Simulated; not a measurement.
# YB3: one candidate structure

Aim: relax YB3 from this start, BiF3 (D0_3) type (Fm-3m, No. 225), and see where it ends.

Method: DFT PBE, scalar-relativistic, plane waves, PAW.

### Step 1. The starting structure

It takes space group Fm-3m (No. 225, cubic). The conventional cell has a = 5.952 Å, b = 5.952 Å, c = 5.952 Å, α = 90.00°, β = 90.00°, γ = 90.00°. Around Y (site symmetry m-3m) lie 8 B at 2.58 Å. Around B (site symmetry m-3m) lie 8 B at 2.58 Å. B (site symmetry -43m) is surrounded by 4 Y at 2.58 Å and 4 B at 2.58 Å.

As a file:

```
Y B
1.0
     0.00000    2.97590    2.97590
     2.97590    0.00000    2.97590
     2.97590    2.97590    0.00000
Y B
1 3
Direct
  0.00000 0.00000 0.00000
  0.50000 0.50000 0.50000
  0.25000 0.25000 0.25000
  0.75000 0.75000 0.75000
```

### Step 2. A first look at the start

File input.yaml:

```yaml
crystal:
  lattice:
    - [0.0, 2.9758978563, 2.9758978563]
    - [2.9758978563, 0.0, 2.9758978563]
    - [2.9758978563, 2.9758978563, 0.0]
  atoms:
    - { symbol: "Y", position: [0.0, 0.0, 0.0] }
    - { symbol: B, position: [0.5, 0.5, 0.5] }
    - { symbol: B, position: [0.25, 0.25, 0.25] }
    - { symbol: B, position: [0.75, 0.75, 0.75] }
basis:
  ecutwfc: 420
kpoints:
  mp_grid: { grid: [6, 6, 6] }
hamiltonian:
  xc: pbe
scf:
  occupations: { method: gaussian, width: 0.1 }
  lower_state_search: "off"
output:
  forces: true
  stress: true
  eigenvalues: true
```

On the command line:

```console
> dft run input.yaml --threads 1 --pin off --max-ram 2560MiB --backend cpu --events-out ev --progress --plain --runs-dir out
```

Standard output:

```text
[... 32 lines left out ...]
SCF 1 converged in 6 iterations: F = -4311.344101 eV  dr2 = 2.37e-9
SCF converged after 6 iterations
Free energy (F): -4311.344101 eV
Harris-Foulkes:  -4311.344101 eV  (|F-HF|=1.65e-9)
Internal energy: -4311.335253 eV  (E = F + TS)
E sigma→0 (E₀):  -4311.339677 eV
Entropy (-TS):   -0.008848 eV (-2.212 meV/atom)
Fermi energy:    9.701690 eV
--- Per-component energies (eV) ---
  E_band       = -71.423946
  E_kinetic    = 423.764078
  E_local      = -595.790407  (includes V_loc(G=0)·N_el)
  E_nonlocal   = 91.097402
  E_hartree    = 187.386606
  E_xc         = -262.958387
  E_vxc        = -304.787746  (∫ρ·V_xc dr)
  E_paw        = -3060.280706  (= ΣΔE_a)
  E_vpaw       = -60.479465  (= ΣTr[D̂ρ^β])
  E_aug_tail   = -0.000002  (compensation charges beyond the density's cutoff)
  E_ewald      = -1094.553837
  E_smearing   = -0.008848  (= −TS)
  E_closure    = 0.000000  (closes the sum)
  Σ components = -4311.344101   (vs F -4311.344101, Δ=0.00e0)
--- Forces (eV/Å), atoms counted from 1 ---
  atom   1  Y     -0.00000000     0.00000000     0.00000000
  atom   2  B      0.00000000    -0.00000000     0.00000000
  atom   3  B     -0.00000000    -0.00000000    -0.00000000
  atom   4  B      0.00000000     0.00000000    -0.00000000
  max |Σ_I F_I| component: 1.50e-17 eV/Å
--- Stress (GPa, compression-positive) ---
      -11.260518       0.000000      -0.000000
        0.000000     -11.260518      -0.000000
       -0.000000      -0.000000     -11.260518
  P = ⅓ Tr σ = -11.2605 GPa (-112.605 kbar)
--- Band table (eV; the first three rows and the last of 16) ---
  k-point 0: bands = ["-32.0982", "-12.1608", "-12.1608", "-12.1608", "-0.8671", "6.9128", "6.9128", "6.9128", "7.1284", "9.4138", "9.4138", "9.4138", "9.6660", "11.9874"]
  k-point 1: bands = ["-32.0954", "-12.2191", "-12.1681", "-12.1681", "-0.4866", "5.1811", "6.9416", "6.9416", "7.7643", "9.0412", "9.0412", "9.3526", "11.7532", "13.0611"]
  k-point 2: bands = ["-32.0898", "-12.3319", "-12.1826", "-12.1826", "0.5364", "3.4856", "6.7110", "6.7110", "7.2298", "9.4354", "9.4354", "10.4013", "12.1661", "12.7281"]
  k-point 15: bands = ["-32.0832", "-12.3393", "-12.2742", "-12.2432", "2.5508", "3.1545", "3.5094", "5.7566", "7.7828", "9.8025", "11.1307", "11.2943", "12.8291", "13.4211"]
```

Run time: 1 s. Hardware: 1 thread of Arm Neoverse V1, shared host; peak memory 0.29 GiB.

The probe gives pressure -11.3 GPa, largest force 0.00 eV/Å, gap on this mesh none (metal). Stress or forces are large, so a loose relaxation on a coarse mesh comes first.

### Step 3. A loose first relaxation

input.yaml: that of step 2 with these lines changed.

```diff
@@ -23 +23,6 @@
   eigenvalues: true
+relax:
+  adjacent_minimum: "off"
+  f_tol: 0.04
+  max_steps: 70
+  cell: { stress_tol: 0.4 }
```

On the command line:

```console
> dft run input.yaml --threads 1 --pin off --max-ram 2560MiB --backend cpu --events-out ev --progress --plain --runs-dir out
```

Standard output:

```text
Warning: RAYON_NUM_THREADS=1 ignored (pool sized by the plan → 1); use --threads N
Engine: dft, aarch64-unknown-linux-gnu
Pseudopotentials: kind: paw
Pseudopotential: Y, paw, valence charge 11, recommended cutoff 420 eV (normal), Y.paw
Pseudopotential: B, paw, valence charge 3, recommended cutoff 420 eV (normal), B.paw
Functional definition: PBE
  parameter kappa = 0.804
  parameter beta = 0.06672455060314922
  exchange = pbe_x(kappa = kappa, mu = beta*pi^2/3)
  correlation = pbe_c(beta = beta)
Crystal: 4 atoms, lattice volume = 52.709 Å³
Basis set: ecut = 420 eV, 965 PW (Γ), exchange–correlation on 60×60×60 points (8 copies of the dense FFT grid, shifted against one another)
Bands: 14, of which v1, the nominal top of the filled ones, is band 10 counted from 1 (9 counted from 0)
Symmetry: 48 space group operations
Space group: Fm-3m (ITA 225), of the structure as read, at distance tolerance 3.7e-5 Å
k-points: 16 of 216
Non-local potential: Y, projectors of the file, l = 0: 3, l = 1: 2, l = 2: 2, l = 3: 1
Non-local potential: B, projectors of the file, l = 0: 2, l = 1: 2, l = 2: 1
PAW form: soft (Blöchl's): semilocal exchange-correlation on the pseudo side does not see the compensation charge
PAW one-centre angular grid: Y, 590 points (default); XC on 64 Gauss nodes
PAW one-centre angular grid: B, 110 points (default); XC on 64 Gauss nodes
Initial density: superposition of atomic densities (neutral atoms: chi_scale 0, normalization atom), corrected by the library's trained network
Initial wavefunctions: pseudopotential atomic-orbital guess
Functional: x = pbe(κ = 0.804, μ = 0.2195149727645171), c = pbe(β = 0.06672455060314922)
SCF iter   1: F=—  HF=-4311.350196 eV  |F-HF|=—  |Δ(HF+E_count)|=         —  Δρ=4.44e-3  dr2=2.38e-2  ethr=1.77e-3  ⟨swp⟩=4.4  Hψ=1049  notcnv=0
preconditioner: auto → none  [insulator: Δε(μ)=0.117 eV  Ē_g=6.119 eV  σ=0.100 eV  W_gap=0.52  n_scr=14 (ndim 8)  ℏωp=17.7 eV  f_vac=0.000  D(μ)=1.81/eV (n_scr^D=14)  ε∞_Penn≈9.4]
SCF iter   2: F=—  HF=-4311.343980 eV  |F-HF|=—  |Δ(HF+E_count)|=   6.22e-3  Δρ=9.82e-4  dr2=4.01e-4  ethr=1.19e-4  ⟨swp⟩=2.3  Hψ=483  notcnv=0
SCF iter   3: F=—  HF=-4311.344046 eV  |F-HF|=—  |Δ(HF+E_count)|=   6.60e-5  Δρ=4.42e-4  dr2=4.86e-5  ethr=2.01e-6  ⟨swp⟩=2.2  Hψ=291  notcnv=0
SCF iter   4: F=—  HF=-4311.344100 eV  |F-HF|=—  |Δ(HF+E_count)|=   5.41e-5  Δρ=8.04e-5  dr2=3.47e-6  ethr=2.43e-7  ⟨swp⟩=2.4  Hψ=393  notcnv=0
iter 5 did not close the SCF: its close was put off for the readings that it lacked (scf_convergence_deferred on its scf_iter line)
SCF iter   5: F=-4311.344101 eV  HF=-4311.344101 eV  |F-HF|=2.85e-8  |Δ(HF+E_count)|=   1.51e-7  Δρ=1.52e-5  dr2=6.65e-8  ethr=1.74e-8  ⟨swp⟩=2.2  Hψ=336  notcnv=0
SCF iter   6: F=-4311.344101 eV  HF=-4311.344101 eV  |F-HF|=1.65e-9  |Δ(HF+E_count)|=   4.00e-8  Δρ=2.30e-6  dr2=2.37e-9  ethr=3.33e-10  ⟨swp⟩=2.6  Hψ=854  notcnv=0
SCF 1 converged in 6 iterations: F = -4311.344101 eV  dr2 = 2.37e-9
relax step   1: F+E_penalty+E_count = -4311.34410059 eV  Δ(F+E_penalty+E_count) = +0.000e0 eV  max|allowed force component| = 7.373e-18 eV/Å  Δτ_max = 0.0000 Å  P = -11.261 GPa  Ω = 52.709 Å³  (6 SCF iters, dr2 threshold 1.00e-7 eV, accepted)
Crystal: 4 atoms, lattice volume = 45.370 Å³
Basis set: ecut = 420 eV, 893 PW (Γ), exchange–correlation on 60×60×60 points (8 copies of the dense FFT grid, shifted against one another)
Initial density: handed on by an earlier stage of this run
Initial wavefunctions: those handed on with the density
iter 1 solved again at ethr=1.37e-4 eV; its pass at ethr=3.10e-3 eV (dr2=2.74e-2 eV) is discarded
SCF iter   1: F=—  HF=-4311.594306 eV  |F-HF|=—  |Δ(HF+E_count)|=         —  Δρ=6.42e-3  dr2=2.75e-2  ethr=1.37e-4  ⟨swp⟩=1.0  Hψ=1586  notcnv=0
preconditioner: auto → Kerker (q_TF=auto, 2.380 Å⁻¹)  [metal: Δε(μ)=0.044 eV  Ē_g=12.439 eV  σ=0.100 eV  W_gap=0.24  n_scr=14 (ndim 8)  ℏωp=23.4 eV  f_vac=0.000  D(μ)=2.48/eV (n_scr^D=26)]
SCF iter   2: F=—  HF=-4311.588181 eV  |F-HF|=—  |Δ(HF+E_count)|=   6.13e-3  Δρ=2.75e-3  dr2=3.81e-3  ethr=1.37e-4  ⟨swp⟩=2.1  Hψ=270  notcnv=0
SCF iter   3: F=—  HF=-4311.587468 eV  |F-HF|=—  |Δ(HF+E_count)|=   7.13e-4  Δρ=6.56e-4  dr2=1.09e-4  ethr=1.91e-5  ⟨swp⟩=2.1  Hψ=293  notcnv=0
SCF iter   4: F=—  HF=-4311.587494 eV  |F-HF|=—  |Δ(HF+E_count)|=   2.56e-5  Δρ=8.01e-5  dr2=1.86e-6  ethr=5.45e-7  ⟨swp⟩=2.0  Hψ=383  notcnv=0
SCF iter   5: F=-4311.587494 eV  HF=-4311.587494 eV  |F-HF|=5.87e-9  |Δ(HF+E_count)|=   6.94e-7  Δρ=8.85e-6  dr2=2.58e-8  ethr=2.00e-9  ⟨swp⟩=5.0  Hψ=1023  notcnv=0
SCF 2 converged in 5 iterations: F = -4311.587494 eV  dr2 = 2.58e-8
relax step   2: F+E_penalty+E_count = -4311.58749423 eV  Δ(F+E_penalty+E_count) = -2.434e-1 eV  max|allowed force component| = 3.007e-17 eV/Å  Δτ_max = 0.0000 Å  P = +2.652 GPa  Ω = 45.370 Å³  energy of the carried Pulay correction = +4.655e-3 eV  (5 SCF iters, dr2 threshold 4.00e-7 eV, accepted)
Crystal: 4 atoms, lattice volume = 46.606 Å³
Basis set: ecut = 420 eV, 941 PW (Γ), exchange–correlation on 60×60×60 points (8 copies of the dense FFT grid, shifted against one another)
iter 1 solved again at ethr=4.58e-6 eV; its pass at ethr=3.10e-3 eV (dr2=9.17e-4 eV) is discarded
SCF iter   1: F=—  HF=-4311.595072 eV  |F-HF|=—  |Δ(HF+E_count)|=         —  Δρ=1.18e-3  dr2=9.24e-4  ethr=4.58e-6  ⟨swp⟩=1.4  Hψ=1519  notcnv=0
preconditioner: auto → Kerker (q_TF=auto, 2.369 Å⁻¹)  [metal: Δε(μ)=0.111 eV  Ē_g=12.408 eV  σ=0.100 eV  W_gap=0.49  n_scr=14 (ndim 8)  ℏωp=23.1 eV  f_vac=0.000  D(μ)=2.03/eV (n_scr^D=14)]
SCF iter   2: F=—  HF=-4311.594873 eV  |F-HF|=—  |Δ(HF+E_count)|=   1.98e-4  Δρ=5.18e-4  dr2=1.32e-4  ethr=4.58e-6  ⟨swp⟩=2.1  Hψ=266  notcnv=0
SCF iter   3: F=—  HF=-4311.594854 eV  |F-HF|=—  |Δ(HF+E_count)|=   1.97e-5  Δρ=1.25e-4  dr2=4.17e-6  ethr=6.62e-7  ⟨swp⟩=2.1  Hψ=299  notcnv=0
SCF iter   4: F=-4311.594855 eV  HF=-4311.594855 eV  |F-HF|=1.93e-8  |Δ(HF+E_count)|=   1.20e-6  Δρ=1.64e-5  dr2=8.25e-8  ethr=2.00e-9  ⟨swp⟩=5.0  Hψ=1091  notcnv=0
SCF 3 converged in 4 iterations: F = -4311.594855 eV  dr2 = 8.25e-8
relax step   3: F+E_penalty+E_count = -4311.59485498 eV  Δ(F+E_penalty+E_count) = -7.361e-3 eV  max|allowed force component| = 6.650e-18 eV/Å  Δτ_max = 0.0000 Å  P = -0.469 GPa  Ω = 46.606 Å³  energy of the carried Pulay correction = +3.822e-3 eV  (4 SCF iters, dr2 threshold 4.00e-7 eV, accepted)
Crystal: 4 atoms, lattice volume = 46.416 Å³
iter 1 solved again at ethr=1.09e-7 eV; its pass at ethr=3.10e-3 eV (dr2=2.17e-5 eV) is discarded
SCF iter   1: F=—  HF=-4311.595270 eV  |F-HF|=—  |Δ(HF+E_count)|=         —  Δρ=1.78e-4  dr2=2.14e-5  ethr=1.09e-7  ⟨swp⟩=2.3  Hψ=1477  notcnv=0
preconditioner: auto → Kerker (q_TF=auto, 2.371 Å⁻¹)  [metal: Δε(μ)=0.100 eV  Ē_g=12.417 eV  σ=0.100 eV  W_gap=0.46  n_scr=14 (ndim 8)  ℏωp=23.1 eV  f_vac=0.000  D(μ)=2.09/eV (n_scr^D=14)]
SCF iter   2: F=—  HF=-4311.595268 eV  |F-HF|=—  |Δ(HF+E_count)|=   2.66e-6  Δρ=7.36e-5  dr2=2.81e-6  ethr=1.07e-7  ⟨swp⟩=2.1  Hψ=271  notcnv=0
SCF iter   3: F=-4311.595267 eV  HF=-4311.595267 eV  |F-HF|=7.94e-9  |Δ(HF+E_count)|=   6.19e-7  Δρ=1.67e-5  dr2=7.60e-8  ethr=2.00e-9  ⟨swp⟩=5.0  Hψ=1031  notcnv=0
SCF 4 converged in 3 iterations: F = -4311.595267 eV  dr2 = 7.60e-8
relax step   4: F+E_penalty+E_count = -4311.59526720 eV  Δ(F+E_penalty+E_count) = -4.122e-4 eV  max|allowed force component| = 1.041e-17 eV/Å  Δτ_max = 0.0000 Å  P = -0.012 GPa  Ω = 46.416 Å³  energy of the carried Pulay correction = +3.949e-3 eV  (3 SCF iters, dr2 threshold 4.00e-7 eV, accepted)
Basis set: ecut = 420 eV, 893 PW (Γ), exchange–correlation on 54×54×54 points (8 copies of the dense FFT grid, shifted against one another)
Initial wavefunctions: pseudopotential atomic-orbital guess (no wavefunctions were taken with the density)
iter 1 solved again at ethr=1.58e-7 eV; its pass at ethr=3.10e-3 eV (dr2=3.16e-5 eV) is discarded
SCF iter   1: F=—  HF=-4311.592751 eV  |F-HF|=—  |Δ(HF+E_count)|=         —  Δρ=1.46e-4  dr2=9.95e-7  ethr=1.58e-7  ⟨swp⟩=3.0  Hψ=1723  notcnv=0
SCF iter   2: F=—  HF=-4311.592755 eV  |F-HF|=—  |Δ(HF+E_count)|=   3.59e-6  Δρ=7.88e-5  dr2=3.01e-7  ethr=4.97e-9  ⟨swp⟩=2.6  Hψ=334  notcnv=0
SCF iter   3: F=—  HF=-4311.592758 eV  |F-HF|=—  |Δ(HF+E_count)|=   2.82e-6  Δρ=3.43e-6  dr2=4.10e-9  ethr=1.50e-9  ⟨swp⟩=2.0  Hψ=323  notcnv=0
SCF iter   4: F=-4311.592758 eV  HF=-4311.592758 eV  |F-HF|=4.00e-11  |Δ(HF+E_count)|=  2.91e-10  Δρ=5.52e-7  dr2=1.29e-10  ethr=1.28e-11  ⟨swp⟩=4.1  Hψ=723  notcnv=0
SCF 5 converged in 4 iterations: F = -4311.592758 eV  dr2 = 1.29e-10
relax step   5: F+E_penalty+E_count = -4311.59275761 eV  Δ(F+E_penalty+E_count) = +2.510e-3 eV  max|allowed force component| = 6.867e-18 eV/Å  Δτ_max = 0.0000 Å  P = -0.080 GPa  Ω = 46.416 Å³  stress off target by 8.00e-2 GPa  SCF on the basis re-selected at this cell (its energy is not comparable with the rows above)  (4 SCF iters)
basis re-selected at this cell: Δ(F+E_penalty+E_count) = +2.510e-3 eV, ΔP = -0.068 GPa vs the last step (what re-selecting the basis moved, of the pressure what is left beyond the Pulay correction that the steps carried, after the strain that the cell walked since its last selection, with what the two solves' SCF thresholds leave and, on support functions, any second-order correction that the steps lacked; it is no measure of the basis error at this ecutwfc). The dense FFT grid was sized anew with the basis: this SCF ran on 27×27×27 points, the steps before it on 30×30×30, so part of this shift can come from that change (see relax.cell in the input reference). This SCF's stress stands 8.00e-2 GPa from its target on what of the cell is left free (relax.cell.stress_tol is 4.00e-1 GPa) and its largest allowed force component is 6.87e-18 eV/Å (relax.f_tol is 4.00e-2 eV/Å): within both
SCF converged after 4 iterations
Free energy (F): -4311.592758 eV
Harris-Foulkes:  -4311.592758 eV  (|F-HF|=4.00e-11)
Internal energy: -4311.582313 eV  (E = F + TS)
E sigma→0 (E₀):  -4311.587536 eV
Entropy (-TS):   -0.010444 eV (-2.611 meV/atom)
Fermi energy:    11.398444 eV
--- Per-component energies (eV) ---
  E_band       = -39.462172
  E_kinetic    = 434.112638
  E_local      = -540.952059  (includes V_loc(G=0)·N_el)
  E_nonlocal   = 91.009399
  E_hartree    = 173.505665
  E_xc         = -266.620480
  E_vxc        = -309.696229  (∫ρ·V_xc dr)
  E_paw        = -3060.701370  (= ΣΔE_a)
  E_vpaw       = -60.947211  (= ΣTr[D̂ρ^β])
  E_aug_tail   = -0.000002  (compensation charges beyond the density's cutoff)
  E_ewald      = -1141.936105
  E_smearing   = -0.010444  (= −TS)
  E_closure    = -0.000000  (closes the sum)
  Σ components = -4311.592758   (vs F -4311.592758, Δ=0.00e0)
--- Forces (eV/Å), atoms counted from 1 ---
  atom   1  Y      0.00000000    -0.00000000     0.00000000
  atom   2  B      0.00000000    -0.00000000    -0.00000000
  atom   3  B      0.00000000    -0.00000000    -0.00000000
  atom   4  B     -0.00000000     0.00000000     0.00000000
  max |Σ_I F_I| component: 4.92e-18 eV/Å
--- Stress (GPa, compression-positive) ---
       -0.079988      -0.000000      -0.000000
       -0.000000      -0.079988      -0.000000
       -0.000000      -0.000000      -0.079988
  P = ⅓ Tr σ = -0.0800 GPa (-0.800 kbar)
--- Band table (eV; the first three rows and the last of 16) ---
  k-point 0: bands = ["-30.0701", "-10.1953", "-10.1953", "-10.1953", "0.0946", "8.0758", "8.0758", "8.0758", "9.1446", "10.8577", "10.8577", "10.8577", "12.1740", "13.6467"]
  k-point 1: bands = ["-30.0645", "-10.2982", "-10.2076", "-10.2076", "0.5397", "6.5263", "8.1204", "8.1204", "9.5981", "10.4211", "10.4211", "11.3090", "13.8805", "15.0231"]
  k-point 2: bands = ["-30.0533", "-10.4936", "-10.2320", "-10.2320", "1.6944", "4.7971", "7.8530", "7.8530", "9.1216", "10.9255", "10.9255", "12.4266", "14.2918", "14.7667"]
  k-point 15: bands = ["-30.0402", "-10.5015", "-10.3908", "-10.3387", "3.6787", "4.6676", "4.9047", "7.0068", "9.2384", "11.4093", "12.8645", "13.4020", "14.8797", "15.3954"]
--- Relaxed structure (4 steps of the walk, 4 accepted, 1 SCFs on fresh bases) ---
  F+E_penalty+E_count = -4311.59275761 eV   max|allowed force component| = 6.867e-18 eV/Å   (the final SCF, on the basis selected at the relaxed cell)
  cell:  # Å, volume = 46.4162 Å³
    - [-1.146458707401508e-34, 2.8524191541119173, 2.8524191541119173]
    - [2.8524191541119173, -3.1209153701485492e-34, 2.8524191541119173]
    - [2.8524191541119173, 2.8524191541119173, -2.9935310693261594e-34]
  atoms:
    - { symbol: Y, position: [-2.877426644057084e-34, 3.033111257298522e-34, 2.0330640867205692e-34] }
    - { symbol: B, position: [0.5, 0.5, 0.5] }
    - { symbol: B, position: [0.25, 0.25, 0.25] }
    - { symbol: B, position: [0.75, 0.75, 0.75] }
```

Wall time 4.7 s (1 thread of Arm Neoverse V1, shared host); peak memory 0.3 GiB.

Relaxation path:

```
step  energy from step 1 (eV/cell)  largest force component (eV/Å)  pressure (GPa)  volume (Å³)
   1                        0.0000                          0.0000          -11.26        52.71
   2                       -0.2434                          0.0000            2.65        45.37
   3                       -0.2508                          0.0000           -0.47        46.61
   4                       -0.2512                          0.0000           -0.01        46.42
   5                       -0.2487                          0.0000           -0.08        46.42
```

Step 1 is the start. Step 5 repeats the geometry before it on a plane-wave basis chosen anew for that cell, so its energy need not be comparable with the rows above.

Lengths and angles in the start's conventional setting:

|  | before | after | change |
| --- | --- | --- | --- |
| a (Å) | 5.952 | 5.705 | -4.1 % |
| b (Å) | 5.952 | 5.705 | -4.1 % |
| c (Å) | 5.952 | 5.705 | -4.1 % |
| volume (Å³/atom) | 13.18 | 11.60 | -11.9 % |
| shortest distance (Å) | 2.577 | 2.470 | -4.1 % |
| space group (0.01 Å) | Fm-3m | Fm-3m | same |

Forces and stress were held to the start's 48 operations: a distortion of lower symmetry was not tested.

(Part 1 of 2 ends here.)
